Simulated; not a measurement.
# ClF2H4N2Ta: molecular dynamics

Purpose: to follow the molecule's vibrations and see whether its bonds hold. The start is relaxed first. Runs: 250 steps of 0.5 fs under a Langevin thermostat at 300 K; 250 steps of 0.25 fs under a Nosé-Hoover thermostat at 700 K.

Program: an electronic-structure code. Level of theory: RHF/def2-SVP. These are calculated values, not measurements.

### 1 Starting point

Bond lengths: Ta1–F2 1.930 Å, Ta1–Cl3 2.470 Å, Ta1–F4 1.930 Å, Ta1–N5 2.160 Å, N5–H6 1.060 Å, N5–H7 1.060 Å, Ta1–N8 2.160 Å, N8–H9 1.060 Å, N8–H10 1.060 Å. Angles (14 of 16 angles, heavy atoms first): F2–Ta1–Cl3 90.0°, F2–Ta1–F4 90.0°, F2–Ta1–N5 120.0°, F2–Ta1–N8 120.0°, Cl3–Ta1–F4 180.0°, Cl3–Ta1–N5 90.0°, Cl3–Ta1–N8 90.0°, F4–Ta1–N5 90.0°, F4–Ta1–N8 90.0°, N5–Ta1–N8 120.0°, Ta1–N5–H6 120.0°, Ta1–N5–H7 120.0°, Ta1–N8–H9 120.0°, Ta1–N8–H10 120.0°.

Coordinates:

```xyz
10

Ta    0.0000    0.0000    0.0000
F     1.9300    0.0000    0.0000
Cl    0.0000    0.0000    2.4700
F     0.0000    0.0000   -1.9300
N    -1.0800    1.8706    0.0000
H    -1.6414    2.1584    0.8518
H    -1.0486    2.5007   -0.8518
N    -1.0800   -1.8706    0.0000
H    -1.8056   -2.0636    0.7482
H    -0.8844   -2.5955   -0.7482
```

### 2 Preparing the start

input.yaml reads:

```yaml
crystal:
  periodic: [false, false, false]
  atoms:
    - { symbol: Ta, position_ang: [0.0, 0.0, 0.0] }
    - { symbol: F, position_ang: [1.93, 0.0, 0.0] }
    - { symbol: Cl, position_ang: [0.0, 0.0, 2.47] }
    - { symbol: F, position_ang: [0.0, 0.0, -1.93] }
    - { symbol: "N", position_ang: [-1.08, 1.8706, 0.0] }
    - { symbol: H, position_ang: [-1.6414, 2.1584, 0.8518] }
    - { symbol: H, position_ang: [-1.0486, 2.5007, -0.8518] }
    - { symbol: "N", position_ang: [-1.08, -1.8706, 0.0] }
    - { symbol: H, position_ang: [-1.8056, -2.0636, 0.7482] }
    - { symbol: H, position_ang: [-0.8844, -2.5955, -0.7482] }
basis:
  gaussian: { orbitals: def2-SVP }
hamiltonian:
  xc: hf
relax:
  f_tol: 0.02
  max_steps: 40
```

On the command line:

```console
$ dft run input.yaml --threads 4 --pin off --max-ram 5120MiB --backend cpu --events-out ev --progress --plain --runs-dir out
```

Output (excerpt; [...] marks lines left out):

```text
Warning: RAYON_NUM_THREADS=4 ignored (pool sized by the plan → 4); use --threads N
[...]
Functional definition: HF
[...]
1341 factors; integrals over basis functions are off by at most 2.9e-4 eV
[...]
mean field -22471.31832847 eV, -825.8057169646 hartree, gradient 2.1e-5 eV, S^2 0.000000; 0 other end points of the search recorded, 0 dependent functions left out
[...]
reference -22471.31832847 eV, -825.8057169646 hartree; 33, 33 occupied and 93, 93 virtual orbitals, 1341 factors
relax step   1: F+E_penalty+E_count = -22471.31832847 eV  Δ(F+E_penalty+E_count) = +0.000e0 eV  max|allowed force component| = 2.276e0 eV/Å  Δτ_max = 0.0000 Å  (40 SCF iters, accepted)
[...]
relax step   6: F+E_penalty+E_count = -22472.94394918 eV  Δ(F+E_penalty+E_count) = -1.265e-2 eV  max|allowed force component| = 1.255e-1 eV/Å  Δτ_max = 0.0568 Å  (39 SCF iters, accepted)
[...]
relax step   7: F+E_penalty+E_count = -22472.94536590 eV  Δ(F+E_penalty+E_count) = -1.417e-3 eV  max|allowed force component| = 1.539e-2 eV/Å  Δτ_max = 0.0198 Å  (42 SCF iters, accepted)
1341 factors; integrals over basis functions are off by at most 2.6e-4 eV
mean field -22472.94536590 eV, -825.8655094874 hartree, gradient 1.3e-5 eV, S^2 0.000000; 1 other end points of the search recorded, 0 dependent functions left out
[...]
reference -22472.94536590 eV, -825.8655094874 hartree; 33, 33 occupied and 93, 93 virtual orbitals, 1341 factors
Total energy: -22472.94536590 eV, -825.8655094874 hartree
Atom 0 at     0.001376    -0.000218     0.080371 Å, force     0.010472    -0.001665    -0.008041 eV/Å
Atom 1 at     1.883809    -0.001205     0.120284 Å, force     0.006778     0.000085     0.013271 eV/Å
Atom 2 at    -0.163943     0.009518     2.447712 Å, force    -0.006402     0.001133    -0.000971 eV/Å
Atom 3 at     0.027160    -0.008942    -1.804420 Å, force    -0.011865     0.000530    -0.015393 eV/Å
Atom 4 at    -1.007542     1.687770    -0.027001 Å, force    -0.003170    -0.010569    -0.006139 eV/Å
Atom 5 at    -1.388785     2.194475     0.750767 Å, force     0.001969     0.000336     0.010593 eV/Å
Atom 6 at    -1.277948     2.099043    -0.903263 Å, force     0.001868     0.000320     0.000187 eV/Å
Atom 7 at    -1.010147    -1.687568    -0.012008 Å, force    -0.005712     0.008454    -0.000520 eV/Å
Atom 8 at    -1.392610    -2.184944     0.771227 Å, force     0.002771    -0.001069     0.008317 eV/Å
Atom 9 at    -1.281369    -2.107931    -0.883670 Å, force     0.003290     0.002445    -0.001306 eV/Å
Dipole moment:    -0.677572     0.000427    -0.141243 e Å
```

It took 9.4 s on 4 threads of Arm Neoverse V2, shared host; peak memory 0.3 GiB.

Step by step:

| step | energy from step 1 (eV) | largest force component (eV/Å) |
| --- | --- | --- |
| 1 | 0.0000 | 2.2757 |
| 2 | -1.2283 | 2.7353 |
| 3 | -1.5429 | 0.8112 |
| 4 | -1.5862 | 1.0593 |
| 5 | -1.6130 | 0.6235 |
| 6 | -1.6256 | 0.1255 |
| 7 | -1.6270 | 0.0154 |

Step 1 is the start.

After: Bond lengths: Ta1–F2 1.883 Å, Ta1–Cl3 2.373 Å, Ta1–F4 1.885 Å, Ta1–N5 1.969 Å, N5–H6 1.004 Å, N5–H7 1.005 Å, Ta1–N8 1.969 Å, N8–H9 1.004 Å, N8–H10 1.005 Å. Angles (14 of 16 angles, heavy atoms first): F2–Ta1–Cl3 92.8°, F2–Ta1–F4 90.4°, F2–Ta1–N5 120.9°, F2–Ta1–N8 120.9°, Cl3–Ta1–F4 176.8°, Cl3–Ta1–N5 90.9°, Cl3–Ta1–N8 90.8°, F4–Ta1–N5 87.5°, F4–Ta1–N8 87.5°, N5–Ta1–N8 117.9°, Ta1–N5–H6 125.8°, Ta1–N5–H7 122.4°, Ta1–N8–H9 125.7°, Ta1–N8–H10 122.5°.

### 3 Run 1

250 steps of 0.5 fs under a Langevin thermostat at 300 K, from the relaxed start.

input.yaml reads:

```yaml
crystal:
  periodic: [false, false, false]
  atoms:
    - { symbol: Ta, position_ang: [0.001376, -0.000218, 0.080371] }
    - { symbol: F, position_ang: [1.883809, -0.001205, 0.120284] }
    - { symbol: Cl, position_ang: [-0.163943, 0.009518, 2.447712] }
    - { symbol: F, position_ang: [0.02716, -0.008942, -1.80442] }
    - { symbol: "N", position_ang: [-1.007542, 1.68777, -0.027001] }
    - { symbol: H, position_ang: [-1.388785, 2.194475, 0.750767] }
    - { symbol: H, position_ang: [-1.277948, 2.099043, -0.903263] }
    - { symbol: "N", position_ang: [-1.010147, -1.687568, -0.012008] }
    - { symbol: H, position_ang: [-1.39261, -2.184944, 0.771227] }
    - { symbol: H, position_ang: [-1.281369, -2.107931, -0.88367] }
basis:
  gaussian: { orbitals: def2-SVP }
hamiltonian:
  xc: hf
md:
  timestep: 0.5
  n_steps: 250
  ensemble: nvt_langevin
  temperature: 300.0
  initial_velocities: maxwell_boltzmann
  seed: 199527
  friction: 0.01
```

On the command line:

```console
$ dft run input.yaml --threads 4 --pin off --max-ram 5120MiB --backend cpu --events-out ev --progress --plain --runs-dir out
```

Output (excerpt; [...] marks lines left out):

```text
Warning: RAYON_NUM_THREADS=4 ignored (pool sized by the plan → 4); use --threads N
[...]
[... 1 set-up line as earlier in the session ...]
[...]
1340 factors; integrals over basis functions are off by at most 3.1e-4 eV
[...]
mean field -22472.94538512 eV, -825.8655101936 hartree, gradient 1.7e-5 eV, S^2 0.000000; 0 other end points of the search recorded, 0 dependent functions left out
[...]
reference -22472.94538512 eV, -825.8655101936 hartree; 33, 33 occupied and 93, 93 virtual orbitals, 1340 factors
md step     0: t =     0.00 fs  T =   270.0 K  F+E_penalty+E_count = -22472.94538512 eV  E_kin = 0.349002 eV  (37 SCF iters)
[...]
md step    31: t =    15.50 fs  T =   140.2 K  F+E_penalty+E_count = -22472.68552379 eV  E_kin = 0.181165 eV  (41 SCF iters)
[...]
md step    62: t =    31.00 fs  T =   181.6 K  F+E_penalty+E_count = -22472.69318110 eV  E_kin = 0.234792 eV  (39 SCF iters)
[...]
md step    93: t =    46.50 fs  T =   242.9 K  F+E_penalty+E_count = -22472.75929385 eV  E_kin = 0.313973 eV  (42 SCF iters)
[...]
md step   122: t =    61.00 fs  T =   149.8 K  F+E_penalty+E_count = -22472.56646268 eV  E_kin = 0.193599 eV  (42 SCF iters)
md step   123: t =    61.50 fs  T =   148.7 K  F+E_penalty+E_count = -22472.56799517 eV  E_kin = 0.192209 eV  (41 SCF iters)
```

### 4 The log goes on: dynamics from the start

Output, continued (excerpt; [...] marks lines left out):

```text
md step   124: t =    62.00 fs  T =   173.9 K  F+E_penalty+E_count = -22472.57879348 eV  E_kin = 0.224768 eV  (41 SCF iters)
[...]
md step   155: t =    77.50 fs  T =   322.7 K  F+E_penalty+E_count = -22472.74122924 eV  E_kin = 0.417185 eV  (38 SCF iters)
[...]
md step   186: t =    93.00 fs  T =   326.1 K  F+E_penalty+E_count = -22472.73925716 eV  E_kin = 0.421579 eV  (41 SCF iters)
[...]
md step   217: t =   108.50 fs  T =   161.1 K  F+E_penalty+E_count = -22472.60057855 eV  E_kin = 0.208264 eV  (43 SCF iters)
[...]
md step   248: t =   124.00 fs  T =   268.3 K  F+E_penalty+E_count = -22472.68042653 eV  E_kin = 0.346759 eV  (40 SCF iters)
md step   249: t =   124.50 fs  T =   284.9 K  F+E_penalty+E_count = -22472.69018262 eV  E_kin = 0.368320 eV  (40 SCF iters)
[...]
Atom 0 at    -0.034621     0.036714     0.007662 Å, force    -1.227989     0.178102     0.564402 eV/Å
Atom 1 at     1.835722    -0.072230    -0.019539 Å, force     0.446260     0.042242    -0.148517 eV/Å
Atom 2 at    -0.046886     0.031361     2.398133 Å, force     0.051140    -0.215619     0.125845 eV/Å
Atom 3 at    -0.077736     0.162157    -1.855997 Å, force     0.199527    -0.030341    -0.499139 eV/Å
Atom 4 at    -1.121061     1.674409     0.099692 Å, force    -0.452810     1.151410    -0.220325 eV/Å
Atom 5 at    -1.780684     1.928072     0.841008 Å, force     0.787008    -0.240832    -0.589166 eV/Å
Atom 6 at    -1.138982     2.378005    -0.645904 Å, force    -0.071371    -0.729488     0.587122 eV/Å
Atom 7 at    -1.189487    -1.552474    -0.011934 Å, force     0.223631    -0.712681     1.718262 eV/Å
Atom 8 at    -1.387790    -1.953401     0.935548 Å, force     0.040066     0.361640    -1.913941 eV/Å
Atom 9 at    -1.470644    -2.134220    -0.789637 Å, force     0.004540     0.195566     0.375458 eV/Å
Dipole moment:    -0.612631    -0.046057    -0.186020 e Å
```

Run time: 4.4 min. Hardware: 4 threads of Arm Neoverse V2, shared host; peak memory 0.3 GiB.

### 5 Frames and traces

The trajectory, every 10 steps (energies from step 0):

| time (fs) | T (K) | potential energy change (meV/atom) |
| --- | --- | --- |
| 0.0 | 270 | 0.0 |
| 5.0 | 231 | 7.5 |
| 10.0 | 179 | 21.4 |
| 15.0 | 135 | 26.1 |
| 20.0 | 199 | 21.2 |
| 25.0 | 255 | 12.9 |
| 30.0 | 214 | 20.3 |
| 35.0 | 142 | 29.0 |
| 40.0 | 128 | 30.7 |
| 45.0 | 225 | 21.9 |
| 50.0 | 181 | 25.2 |
| 55.0 | 204 | 25.7 |
| 60.0 | 143 | 36.7 |
| 65.0 | 239 | 29.9 |
| 70.0 | 300 | 21.7 |
| 75.0 | 315 | 18.6 |
| 80.0 | 277 | 28.3 |
| 85.0 | 178 | 38.4 |
| 90.0 | 219 | 33.0 |
| 95.0 | 350 | 17.0 |
| 100.0 | 316 | 20.2 |
| 105.0 | 241 | 28.1 |
| 110.0 | 164 | 34.1 |
| 115.0 | 212 | 35.7 |
| 120.0 | 302 | 28.4 |
| 125.0 | 283 | 25.7 |

time (fs), T (K) and a bar:
```
      0.0        270 ##################
      5.5        231 #############
     11.0        151 ##
     16.5        155 ###
     21.5        246 ###############
     27.0        258 #################
     32.5        136 
     38.0        137 
     43.5        217 ###########
     49.0        169 ####
     54.5        197 ########
     60.0        143 #
     65.0        239 ##############
     70.5        322 #########################
     76.0        316 ########################
     81.5        254 ################
     87.0        146 #
     92.5        293 #####################
     98.0        358 ##############################
    103.5        335 ###########################
    108.5        161 ###
    114.0        187 #######
    119.5        261 #################
    125.0        283 ####################
```

Maxima of the velocity power spectrum (cm⁻¹, relative height; resolution about 530 cm⁻¹): 600 (100).

### 6 Positions and forces

Extended XYZ, with forces in eV/Å:

```xyz
10
time_fs=15.5 T=140 dE=0.2599
Ta   -0.003   -0.002    0.079    1.438    1.030    1.017
F     1.945   -0.012    0.145   -1.806   -0.058   -0.255
Cl   -0.132   -0.035    2.479   -0.092    0.105   -0.504
F    -0.098   -0.019   -1.776    0.321   -0.096   -0.898
N    -0.981    1.735   -0.077    0.896   -1.198    0.457
H    -0.995    2.323    0.721   -0.314    0.530    0.595
H    -1.243    2.233   -0.898   -0.149   -0.006   -0.436
N    -1.018   -1.665   -0.049   -1.087   -0.666    0.939
H    -1.573   -2.149    0.670    0.861    0.563   -0.689
H    -1.334   -1.928   -0.962   -0.067   -0.204   -0.226
10
time_fs=31.0 T=182 dE=0.2522
Ta   -0.004    0.004    0.089   -2.361    0.110   -0.765
F     1.817   -0.036    0.150    2.034   -0.108   -0.256
Cl   -0.102   -0.060    2.464   -0.168   -0.036   -0.176
F    -0.167   -0.050   -1.832    0.481    0.289    0.777
N    -0.899    1.758   -0.030    0.043    0.202    0.636
H    -1.155    2.486    0.641    0.258   -0.777   -0.577
H    -1.212    1.957   -0.959   -0.278    0.423   -0.220
N    -1.076   -1.643   -0.104    0.081   -0.032    2.365
H    -1.423   -2.142    0.729    0.264    0.324   -1.292
H    -1.386   -1.987   -0.978   -0.355   -0.395   -0.491
10
time_fs=47.0 T=246 dE=0.1873
Ta   -0.023    0.011    0.086    0.382   -1.352   -0.905
F     1.849   -0.046    0.081    0.249    0.008   -0.171
Cl   -0.090   -0.082    2.425   -0.177    0.031    0.397
F    -0.167   -0.033   -1.815    0.288    0.087    0.204
N    -0.836    1.759   -0.059   -1.378    0.902    0.429
H    -1.214    2.244    0.753    0.289   -0.043   -0.616
H    -1.354    1.978   -0.904    0.298    0.186    0.378
N    -1.111   -1.643   -0.087    0.648    0.852    0.939
H    -1.324   -2.282    0.652   -0.215   -0.177   -0.043
H    -1.292   -1.978   -1.000   -0.384   -0.493   -0.612
10
time_fs=62.5 T=198 dE=0.3494
Ta   -0.036    0.003    0.069    2.203    0.892   -0.038
F     1.930   -0.063    0.011   -2.231    0.020    0.097
Cl   -0.080   -0.074    2.438   -0.053    0.180   -0.096
F    -0.114    0.003   -1.796    0.099   -0.299   -0.599
N    -0.890    1.793   -0.112   -0.178   -0.520   -0.541
H    -1.104    2.257    0.726   -0.240    0.702    1.293
H    -1.357    2.308   -0.857    0.557   -0.821    0.137
N    -1.103   -1.635   -0.017    0.031   -0.503   -1.220
H    -1.311   -2.366    0.625   -0.095    0.059    0.665
H    -1.280   -1.991   -0.952   -0.092    0.290    0.304
10
time_fs=78.0 T=306 dE=0.2325
Ta   -0.036   -0.001    0.047   -0.091    0.525    0.498
F     1.815   -0.048   -0.051    0.883   -0.118    0.261
Cl   -0.062   -0.049    2.452    0.083    0.101   -0.427
F    -0.041    0.056   -1.833   -0.303   -0.060   -0.202
N    -0.943    1.744   -0.034    0.404   -1.034   -0.721
H    -1.046    2.463    0.624   -0.282    0.745    0.996
H    -1.104    2.069   -0.963   -0.248    0.350   -0.381
N    -1.065   -1.654   -0.020   -1.832   -1.488   -0.317
H    -1.361   -2.156    0.805    0.446    0.291    0.215
H    -1.694   -2.028   -0.739    0.940    0.688    0.079
10
time_fs=94.0 T=352 dE=0.1612
Ta   -0.040    0.009    0.033   -0.828   -0.703   -0.387
F     1.812   -0.050   -0.083    0.887   -0.036    0.252
Cl   -0.052   -0.029    2.414    0.084    0.052   -0.169
F    -0.012    0.099   -1.878   -0.378   -0.092    0.690
N    -0.999    1.713    0.014    0.107   -0.106    0.492
H    -1.396    2.309    0.726    0.152   -0.285   -0.279
H    -1.111    2.055   -0.911   -0.343    0.659   -0.537
N    -1.131   -1.659    0.017    0.062    0.423   -0.405
H    -1.471   -2.037    0.873   -0.058   -0.168    0.555
H    -1.621   -2.118   -0.734    0.316    0.256   -0.212
10
time_fs=109.5 T=164 dE=0.3500
Ta   -0.046    0.018    0.017    1.674    0.215    0.064
F     1.910   -0.067   -0.050   -1.827    0.050    0.072
Cl   -0.046   -0.015    2.379    0.061    0.027    0.372
F    -0.040    0.128   -1.853   -0.003   -0.330   -0.341
N    -1.068    1.685    0.025   -1.324    0.947    1.601
H    -1.604    1.870    0.905    0.926   -0.078   -1.544
H    -1.281    2.405   -0.666    0.298   -0.792    0.316
N    -1.179   -1.593    0.058    1.082    1.505    0.632
H    -1.454   -2.103    0.868   -0.261   -0.351    0.051
H    -1.262   -2.041   -0.805   -0.625   -1.193   -1.223
10
time_fs=125.0 T=283 dE=0.2571
Ta   -0.035    0.037    0.008   -1.228    0.178    0.564
F     1.836   -0.072   -0.019    0.446    0.042   -0.148
Cl   -0.047    0.031    2.398    0.051   -0.216    0.126
F    -0.078    0.162   -1.856    0.200   -0.030   -0.499
N    -1.121    1.674    0.100   -0.453    1.151   -0.220
H    -1.781    1.928    0.841    0.787   -0.241   -0.589
H    -1.139    2.378   -0.646   -0.071   -0.730    0.587
N    -1.190   -1.552   -0.012    0.224   -0.713    1.718
H    -1.388   -1.953    0.935    0.040    0.362   -1.914
H    -1.471   -2.134   -0.790    0.004    0.196    0.376
```

Reading of run 1. Against a set 300 K the second half averages 261 K with a spread of 68 K; 27 meV/atom has gone into potential energy, and a thermostat that acts over some 100 fs has not made it up in 125 fs. No bond forms or breaks.

### 7 Run 2

250 steps of 0.25 fs under a Nosé-Hoover thermostat at 700 K, from the relaxed start.

Changes to input.yaml since step 3:

```diff
@@ -18,8 +18,8 @@
 md:
-  timestep: 0.5
+  timestep: 0.25
   n_steps: 250
-  ensemble: nvt_langevin
-  temperature: 300.0
+  ensemble: nvt_nose_hoover
+  temperature: 700.0
   initial_velocities: maxwell_boltzmann
-  seed: 199527
-  friction: 0.01
+  seed: 312261
+  nose_hoover: { tau: 1.0, chain_length: 1 }
```

On the command line:

```console
$ dft run input.yaml --threads 4 --pin off --max-ram 5120MiB --backend cpu --events-out ev --progress --plain --runs-dir out
```

Output (excerpt; [...] marks lines left out):

```text
Warning: RAYON_NUM_THREADS=4 ignored (pool sized by the plan → 4); use --threads N
[...]
[... 1 set-up line as earlier in the session ...]
[...]
1340 factors; integrals over basis functions are off by at most 3.1e-4 eV
[...]
mean field -22472.94538512 eV, -825.8655101936 hartree, gradient 1.7e-5 eV, S^2 0.000000; 0 other end points of the search recorded, 0 dependent functions left out
[...]
reference -22472.94538512 eV, -825.8655101936 hartree; 33, 33 occupied and 93, 93 virtual orbitals, 1340 factors
md step     0: t =     0.00 fs  T =   700.0 K  F+E_penalty+E_count = -22472.94538512 eV  E_kin = 0.723856 eV  conserved = -22472.22152912 eV  (37 SCF iters)
[...]
md step    18: t =     4.50 fs  T =   709.1 K  F+E_penalty+E_count = -22472.85330402 eV  E_kin = 0.733266 eV  conserved = -22472.22135251 eV  (38 SCF iters)
[...]
md step    36: t =     9.00 fs  T =   703.7 K  F+E_penalty+E_count = -22472.69022629 eV  E_kin = 0.727702 eV  conserved = -22472.22141134 eV  (41 SCF iters)
[...]
md step    54: t =    13.50 fs  T =   655.1 K  F+E_penalty+E_count = -22472.54401658 eV  E_kin = 0.677376 eV  conserved = -22472.22118598 eV  (42 SCF iters)
[...]
md step    72: t =    18.00 fs  T =   637.5 K  F+E_penalty+E_count = -22472.43280224 eV  E_kin = 0.659257 eV  conserved = -22472.22067326 eV  (42 SCF iters)
md step    73: t =    18.25 fs  T =   532.3 K  F+E_penalty+E_count = -22472.43139971 eV  E_kin = 0.550445 eV  conserved = -22472.22069291 eV  (43 SCF iters)
md step    74: t =    18.50 fs  T =   462.9 K  F+E_penalty+E_count = -22472.43601920 eV  E_kin = 0.478645 eV  conserved = -22472.22077306 eV  (43 SCF iters)
```

### 8 More of the same log: dynamics from the start

The log, continued (excerpt; [...] marks lines left out):

```text
md step    75: t =    18.75 fs  T =   424.4 K  F+E_penalty+E_count = -22472.44525543 eV  E_kin = 0.438846 eV  conserved = -22472.22089659 eV  (39 SCF iters)
[...]
md step    99: t =    24.75 fs  T =   747.4 K  F+E_penalty+E_count = -22472.33856167 eV  E_kin = 0.772883 eV  conserved = -22472.22139123 eV  (41 SCF iters)
[...]
md step   123: t =    30.75 fs  T =   348.8 K  F+E_penalty+E_count = -22471.86527440 eV  E_kin = 0.360713 eV  conserved = -22472.22033632 eV  (43 SCF iters)
[...]
md step   147: t =    36.75 fs  T =  1458.8 K  F+E_penalty+E_count = -22471.68399880 eV  E_kin = 1.508470 eV  conserved = -22472.22136589 eV  (44 SCF iters)
[...]
md step   171: t =    42.75 fs  T =   499.0 K  F+E_penalty+E_count = -22471.34280877 eV  E_kin = 0.516030 eV  conserved = -22472.21883357 eV  (43 SCF iters)
md step   172: t =    43.00 fs  T =   439.8 K  F+E_penalty+E_count = -22471.35927553 eV  E_kin = 0.454779 eV  conserved = -22472.21898002 eV  (41 SCF iters)
```

### 9 More of the same log: dynamics from the start

The log, continued (excerpt; [...] marks lines left out):

```text
md step   173: t =    43.25 fs  T =   423.8 K  F+E_penalty+E_count = -22471.39402226 eV  E_kin = 0.438266 eV  conserved = -22472.21929876 eV  (43 SCF iters)
[...]
md step   192: t =    48.00 fs  T =   938.4 K  F+E_penalty+E_count = -22471.47550392 eV  E_kin = 0.970330 eV  conserved = -22472.21945645 eV  (41 SCF iters)
[...]
md step   211: t =    52.75 fs  T =  1501.4 K  F+E_penalty+E_count = -22471.65595912 eV  E_kin = 1.552537 eV  conserved = -22472.22105580 eV  (42 SCF iters)
[...]
md step   230: t =    57.50 fs  T =  1586.6 K  F+E_penalty+E_count = -22471.54066901 eV  E_kin = 1.640660 eV  conserved = -22472.22103010 eV  (42 SCF iters)
[...]
md step   249: t =    62.25 fs  T =   953.5 K  F+E_penalty+E_count = -22471.21015677 eV  E_kin = 0.985947 eV  conserved = -22472.21886369 eV  (42 SCF iters)
[...]
Atom 0 at     0.028129    -0.110935     0.126719 Å, force    -1.203619     4.310784    -2.174444 eV/Å
Atom 1 at     1.766938     0.510965    -0.047234 Å, force     2.283811    -0.454000     0.297442 eV/Å
Atom 2 at    -0.147958     0.144037     2.387137 Å, force     0.206343    -0.620993     1.663573 eV/Å
Atom 3 at     0.137736     0.055704    -1.825176 Å, force    -0.205793    -0.549337     0.893341 eV/Å
Atom 4 at    -0.956493     1.581694     0.066030 Å, force    -0.013881    -0.011060     0.104101 eV/Å
Atom 5 at    -1.228022     2.077651     0.901295 Å, force    -0.008543    -0.057187    -0.505200 eV/Å
Atom 6 at    -1.282140     1.991730    -0.796198 Å, force     0.146245    -0.105045     0.247635 eV/Å
Atom 7 at    -1.384394    -1.344879    -0.234814 Å, force     4.582931    -1.514837    -6.107001 eV/Å
Atom 8 at    -2.219042    -1.510924     0.094809 Å, force    -5.495778    -1.357465     2.472869 eV/Å
Atom 9 at    -1.366343    -1.573267    -1.302679 Å, force    -0.291715     0.359141     3.107684 eV/Å
Dipole moment:    -0.654846    -0.374844     0.130332 e Å
```

Wall time 4.5 min (4 threads of Arm Neoverse V2, shared host); peak memory 0.3 GiB.

[end of part 1 of 2]
